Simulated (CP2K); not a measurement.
# MNDO run of CH4AlFN2 (SMILES [H]/N=C\[NH][AlH][F])

What is the energy difference between two shapes of CH4AlFN2 at MNDO? 

The calculation is run with CP2K 2026.2.

4 further runs of the same task are left out: 1 that didn't finish, 3 set aside as unsound or not needed.

### 1 The molecule

CH4AlFN2 has 9 atoms, charge 0, and is taken as a singlet. As SMILES, `[H]/N=C\[NH][AlH][F]`. The shape comes from GFN2-xTB, which is rough for such elements, and wasn't checked as a minimum. This is one conformer, not always the lowest.

Bond lengths: N1–C2 1.253 Å, C2–N3 1.387 Å, N3–Al4 1.808 Å, Al4–F5 1.645 Å, N1–H6 1.022 Å, C2–H7 1.089 Å, N3–H8 1.016 Å, Al4–H9 1.508 Å. Angles: N1–C2–N3 126.7°, C2–N3–Al4 131.1°, N3–Al4–F5 127.7°, N1–C2–H7 117.5°, N3–C2–H7 115.8°, C2–N1–H6 113.7°, C2–N3–H8 113.3°, Al4–N3–H8 115.7°, N3–Al4–H9 116.6°, F5–Al4–H9 115.7°.

### 2 Energy and forces at MNDO

run.inp reads:

```
&GLOBAL
  PROJECT run
  RUN_TYPE ENERGY_FORCE
  PRINT_LEVEL MEDIUM
&END
&FORCE_EVAL
  METHOD QS
  &DFT
    CHARGE 0
    MULTIPLICITY 1
    &QS
      METHOD MNDO
      EPS_DEFAULT 1.0E-10
      &SE
        &COULOMB
          CUTOFF [angstrom] 50
          RC_RANGE [angstrom] 0
        &END
        &EXCHANGE
          CUTOFF [angstrom] 50
          RC_RANGE [angstrom] 0
        &END
      &END
    &END
    ! cluster boundary conditions
    &POISSON
      PERIODIC NONE
      POISSON_SOLVER ANALYTIC
    &END
    &SCF
      SCF_GUESS ATOMIC
      EPS_SCF 1.0E-06
      MAX_SCF 150
      ADDED_MOS 8
      &DIAGONALIZATION
        ALGORITHM STANDARD
      &END
      &MIXING
        METHOD DIRECT_P_MIXING
        ALPHA 0.4
      &END
    &END
    &PRINT
      &MOMENTS
        PERIODIC F
        REFERENCE COM
        MAX_MOMENT 1
      &END
      &MO ON
        ENERGIES T
        OCCUPATION_NUMBERS T
        NDIGITS 6
        &EACH
          QS_SCF 0
        &END
        ADD_LAST NUMERIC
      &END
      &HIRSHFELD OFF
      &END
    &END
  &END
  ! atoms, cell and kinds
  &SUBSYS
    ! vacuum box
    &CELL
      ABC [angstrom] 12.6 9.9 11.7
      PERIODIC NONE
    &END
    &COORD
      N      0.904960    -0.609270     1.613250
      C      1.226130     0.060780     0.604250
      N      0.407170     0.392590    -0.465340
      Al    -1.329390     0.012340    -0.795150
      F     -2.359710    -0.869590     0.135900
      H     -0.069120    -0.918640     1.607880
      H      2.251670     0.422210     0.546870
      H      0.879290     0.945080    -1.175890
      H     -1.911000     0.564510    -2.071770
    &END
    &TOPOLOGY
      &CENTER_COORDINATES
      &END
    &END
  &END
  ! extra output
  &PRINT
    &FORCES ON
    &END
  &END
&END
```

Command:

```bash
$ OMP_NUM_THREADS=1 cp2k.psmp -i run.inp -o run.out
```

The program printed:

```text
CP2K| version string:                                       CP2K version 2026.2
[...]
 GLOBAL| Method name                                                        CP2K
[...]
 GLOBAL| Run type                                                   ENERGY_FORCE
[...]
                             - Atoms:                                          9
[...]
                             - Spherical basis functions:                     24
[...]
 Number of electrons:                                                         28
[...]
     1 P_Mix/Diag. 0.40E+00    0.0     0.84599724       -34.5650430006 -3.46E+01
[...]
    17 DIIS/Diag.  0.12E-06    0.0     0.00000020       -41.4757951997 -3.90E-12
  *** SCF run converged in    17 steps ***
  Core-core repulsion energy [eV]:                           1814.50185802531428
  Core Hamiltonian energy [eV]:                             -1872.01841080362510
  Two-electron integral energy [eV]:                        -2142.19446231111533
  Electronic energy [eV]:                                   -2943.11564195918299
  Total energy [eV]:                                        -1128.61378393386849
  Atomic reference energy [eV]:                              1124.94032872532102
  Heat of formation [kcal/mol]:                               -84.71189625675930
[...]
 SE_DIPOLE| Moment [Debye]         -0.56918020      -1.76848209       2.79728552
 SE_DIPOLE| Derivative [a.u.]       0.00000000       0.00000000       0.00000000
 ENERGY| Total FORCE_EVAL ( QS ) energy [hartree]            -41.475795199660354
 FORCES| Atomic forces [hartree/bohr]
 FORCES|   Atom     x               y               z               |f|
 FORCES|      1 -3.77695168E-02 -4.31026391E-02  5.58663591E-02   8.00338927E-02
 FORCES|      2  2.23201338E-02  3.29204337E-02 -4.70508350E-02   6.16094506E-02
 FORCES|      3 -3.23154394E-02  2.97434910E-03 -2.39288288E-02   4.03202582E-02
 FORCES|      4 -1.43167786E-02  1.34011394E-03 -1.04731870E-02   1.77891456E-02
 FORCES|      5  3.01597909E-02  2.01003078E-02 -1.73953324E-02   4.02023998E-02
 FORCES|      6  1.33448743E-02 -1.54734334E-03  1.01950466E-02   1.68647241E-02
 FORCES|      7  1.43815617E-02  6.37274813E-03 -2.82720472E-03   1.59823127E-02
 FORCES|      8 -8.70179939E-03 -9.34858162E-03  1.18068657E-02   1.73930839E-02
 FORCES|      9  1.28971735E-02 -9.70938863E-03  2.38071165E-02   2.87643548E-02
 FORCES| Sum    -9.43689571E-16  1.38777878E-16  4.09394740E-16
 FORCES| Total atomic force                                       1.03798524E-15
[...]
```

Run time: 0.28 s. Hardware: 1 thread of Arm Neoverse V1, shared host.

### 3 The distorted shape at the same level

mol.inp reads:

```
&GLOBAL
 PROJECT_NAME mol
 RUN_TYPE ENERGY_FORCE
 PRINT_LEVEL MEDIUM
&END GLOBAL
&FORCE_EVAL
 METHOD QS
 &DFT
  CHARGE 0
  MULTIPLICITY 1
  &QS
   METHOD MNDO
   EPS_DEFAULT 1.0E-10
   &SE
    &COULOMB
     CUTOFF [angstrom] 50
     RC_RANGE [angstrom] 0
    &END COULOMB
    &EXCHANGE
     CUTOFF [angstrom] 50
     RC_RANGE [angstrom] 0
    &END EXCHANGE
   &END SE
  &END QS
  &POISSON
   PERIODIC NONE
   POISSON_SOLVER ANALYTIC
  &END POISSON
  &SCF
   SCF_GUESS ATOMIC
   EPS_SCF 1.0E-06
   MAX_SCF 150
   ADDED_MOS 8
   &DIAGONALIZATION
    ALGORITHM STANDARD
   &END DIAGONALIZATION
   &MIXING
    METHOD DIRECT_P_MIXING
    ALPHA 0.4
   &END MIXING
  &END SCF
  &PRINT
   &MOMENTS
    PERIODIC F
    REFERENCE COM
    MAX_MOMENT 1
   &END MOMENTS
   &MO ON
    ENERGIES T
    OCCUPATION_NUMBERS T
    NDIGITS 6
    &EACH
     QS_SCF 0
    &END EACH
    ADD_LAST NUMERIC
   &END MO
   &HIRSHFELD OFF
   &END HIRSHFELD
  &END PRINT
 &END DFT
 &SUBSYS
  &CELL
   ABC [angstrom] 12.5 9.9 11.7
   PERIODIC NONE
  &END CELL
  &COORD
   N      0.839411    -0.675621     1.671591
   C      1.153223     0.036325     0.586890
   N      0.464786     0.444761    -0.405746
   Al    -1.396940    -0.051090    -0.806773
   F     -2.354164    -0.879594     0.092536
   H     -0.211154    -0.800016     1.640880
   H      2.135201     0.376932     0.488990
   H      0.845670     0.981892    -1.108045
   H     -1.850043     0.485775    -1.987410
  &END COORD
  &TOPOLOGY
   &CENTER_COORDINATES
   &END CENTER_COORDINATES
  &END TOPOLOGY
 &END SUBSYS
 &PRINT
  &FORCES ON
  &END FORCES
 &END PRINT
&END FORCE_EVAL
```

Command:

```bash
$ OMP_NUM_THREADS=1 cp2k.psmp mol.inp > mol.out
```

The program printed:

```text
CP2K| version string:                                       CP2K version 2026.2
[...]
 GLOBAL| Method name                                                        CP2K
[...]
 GLOBAL| Run type                                                   ENERGY_FORCE
[...]
                             - Atoms:                                          9
[...]
                             - Spherical basis functions:                     24
[...]
 Number of electrons:                                                         28
[...]
     1 P_Mix/Diag. 0.40E+00    0.0     0.89359702       -34.4522394586 -3.45E+01
[...]
    17 DIIS/Diag.  0.12E-06    0.0     0.00000018       -41.4378003239 -4.77E-12
  *** SCF run converged in    17 steps ***
  Core-core repulsion energy [eV]:                           1827.50162197947793
  Core Hamiltonian energy [eV]:                             -1870.31883209404282
  Two-electron integral energy [eV]:                        -2169.52536134240518
  Electronic energy [eV]:                                   -2955.08151276524541
  Total energy [eV]:                                        -1127.57989078576747
  Atomic reference energy [eV]:                              1124.94032872532102
  Heat of formation [kcal/mol]:                               -60.86975197289140
[...]
 SE_DIPOLE| Moment [Debye]          0.92926970      -1.82382893       3.99730373
 SE_DIPOLE| Derivative [a.u.]       0.00000000       0.00000000       0.00000000
 ENERGY| Total FORCE_EVAL ( QS ) energy [hartree]            -41.437800323929295
 FORCES| Atomic forces [hartree/bohr]
 FORCES|   Atom     x               y               z               |f|
 FORCES|      1 -4.50879139E-02  2.37572794E-02 -4.24321394E-02   6.63160219E-02
 FORCES|      2  5.89527605E-02 -6.26870357E-02  1.36497348E-01   1.61358664E-01
 FORCES|      3 -1.92092338E-01 -1.60862988E-03 -1.02483748E-01   2.17726830E-01
 FORCES|      4  6.32801749E-02  3.17446566E-02 -6.18174911E-03   7.10655878E-02
 FORCES|      5 -8.79140520E-03 -1.32115904E-02  1.62434267E-02   2.27086732E-02
 FORCES|      6  3.79990405E-02 -7.71867977E-03  1.47934795E-02   4.15012305E-02
 FORCES|      7  6.69657655E-02  9.40297429E-03  9.88428155E-03   6.83412665E-02
 FORCES|      8  2.01480529E-02  1.77520116E-02 -1.87054854E-02   3.27257259E-02
 FORCES|      9 -1.37413767E-03  2.56901388E-03 -7.61541410E-03   8.15368742E-03
 FORCES| Sum    -1.36002321E-15 -8.04911693E-16 -2.98372438E-16
 FORCES| Total atomic force                                       1.60828233E-15
[...]
```

It took 0.28 s on 1 thread of Arm Neoverse V1, shared host.

### 4 Summary of results

Level: MNDO.

```
                                                  quantity           value
                                 first shape: total energy    -41.47580 Eh
                                first shape: dipole moment          3.36 D
                                  first shape: HOMO energy       -10.06 eV
                                  first shape: LUMO energy         0.32 eV
                                first shape: HOMO–LUMO gap        10.38 eV
    first shape: heat of formation at this unrelaxed shape  -84.7 kcal/mol
                     first shape: largest force on an atom      4.116 eV/Å
                             distorted shape: total energy    -41.43780 Eh
                            distorted shape: dipole moment          4.49 D
                              distorted shape: HOMO energy        -9.15 eV
                              distorted shape: LUMO energy         0.07 eV
                            distorted shape: HOMO–LUMO gap         9.22 eV
distorted shape: heat of formation at this unrelaxed shape  -60.9 kcal/mol
                 distorted shape: largest force on an atom     11.196 eV/Å
                    energy change with the atoms displaced        1.034 eV
```

**Reading.** With the atoms displaced the energy rises by 1.03 eV (24 kcal/mol). The first shape isn't relaxed at this level, so the change isn't measured from a minimum. The largest force (first shape) is 4.12 eV/Å: the shape isn't a stationary point for this species at this level.
